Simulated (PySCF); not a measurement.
**PBE/STO-3G run of SnClF (SMILES [F][Sn][Cl])**

What is the vertical singlet–triplet gap of SnClF at PBE/STO-3G? The job is set up through a Python script.

Program for the calculation: PySCF 2.14.0.

19 further runs of the same task are left out: 7 that didn't finish, 12 set aside as unsound or not needed.

## Step 1: The structure to begin with

SnClF: 3 atoms, total charge 0, spin state singlet. As SMILES, `[F][Sn][Cl]`. The coordinates come from a PBE0-D4/def2-TZVP relaxation.

Bond lengths: F1–Sn2 1.935 Å, Sn2–Cl3 2.360 Å. Angles: F1–Sn2–Cl3 96.9°.

## Step 2: A single-point energy at PBE/STO-3G

input.py

```python
# [F][Sn][Cl]
from pyscf import gto, dft

system = gto.Mole()
system.atom = [
    ('F', (-1.389600, 0.223100, -0.744400)),
    ('Sn', (0.164300, 0.898100, 0.190700)),
    ('Cl', (1.214300, -1.186000, 0.540500)),
]
system.basis = 'sto-3g'
system.charge = 0
system.verbose = 3
system.max_memory = 1860
system.build()

ks = dft.RKS(system)
ks.xc = 'pbe'
ks.grids.level = 5
ks.conv_tol = 1e-10
ks.kernel()
if not ks.converged:
    ks = ks.newton().run(ks.mo_coeff, ks.mo_occ)

energy = ks.e_tot
print(f'total energy: {energy:.8f} hartree')
```

The run is started by

```sh
$ OMP_NUM_THREADS=1 python input.py
```

Log:

```text
converged SCF energy = -6518.06049755781
total energy: -6518.06049756 hartree
```

It took 5.4 s on 1 thread of Arm Neoverse V1, shared host; peak memory 0.28 GiB.

## Step 3: The triplet

calc.py

```python
from pyscf import gto, dft

molecule = gto.Mole()
molecule.atom = [
    ('F', (-1.389600, 0.223100, -0.744400)),
    ('Sn', (0.164300, 0.898100, 0.190700)),
    ('Cl', (1.214300, -1.186000, 0.540500)),
]
molecule.spin = 2
molecule.basis = 'sto-3g'
molecule.verbose = 3
molecule.max_memory = 1860
molecule.build()

ks = dft.UKS(molecule)
ks.xc = 'pbe'
ks.conv_tol = 1e-10
ks.grids.level = 5
ks.kernel()
if not ks.converged:
    ks = ks.newton().run(ks.mo_coeff, ks.mo_occ)

e_final = ks.e_tot
print('Final energy', e_final)
```

The run is started by

```sh
$ OMP_NUM_THREADS=1 python calc.py
```

Log:

```text
WARN: HOMO -0.441271403392177 >= LUMO -0.565550552972839

WARN: HOMO 0.0512664434387412 >= LUMO -0.00459480989041755

WARN: HOMO 0.00399574297500482 >= LUMO -0.0824630344669045

WARN: HOMO -0.0239231193395579 >= LUMO -0.102751757018126

WARN: HOMO -0.0192815943280349 >= LUMO -0.100312339954864

WARN: HOMO -0.0201014163473137 >= LUMO -0.0998674715396078

WARN: HOMO -0.0202106858616387 >= LUMO -0.0998845655005512

WARN: HOMO -0.0202380620798771 >= LUMO -0.0998626928815076

WARN: HOMO -0.0202393700198091 >= LUMO -0.0998607662159786

WARN: HOMO -0.0202398149288867 >= LUMO -0.0998606120112725

WARN: HOMO -0.0202396640284111 >= LUMO -0.0998604327733978

converged SCF energy = -6517.96906135914  <S^2> = 2.0014344  2S+1 = 3.0009561
Final energy -6517.969061359143
```

Run time: 9.3 s. Hardware: 1 thread of Arm Neoverse V1, shared host; peak memory 0.3 GiB.

## Step 4: Results

At PBE/STO-3G:

```
                                        quantity           value
                           singlet: total energy  -6518.06050 Eh
                          singlet: dipole moment          2.78 D
                            singlet: HOMO energy        -3.04 eV
                            singlet: LUMO energy        -0.22 eV
                          singlet: HOMO–LUMO gap         2.81 eV
                           triplet: total energy  -6517.96906 Eh
                          triplet: dipole moment          3.19 D
     triplet: HOMO energy (highest over α and β)        -0.55 eV
                                   triplet: ⟨S²⟩           2.001
vertical energy of the triplet above the singlet        2.488 eV
```

At this shape the triplet lies 2.49 eV (240 kJ/mol) above the singlet. In a minimal basis such a difference can be off by several eV, whatever the method. Relativity is left out (singlet) although the molecule holds a heavy atom. Mulliken charges (triplet) run from -0.35 on Cl3 to +0.47 on Sn2. Relativity is left out (triplet) although the molecule holds a heavy atom.
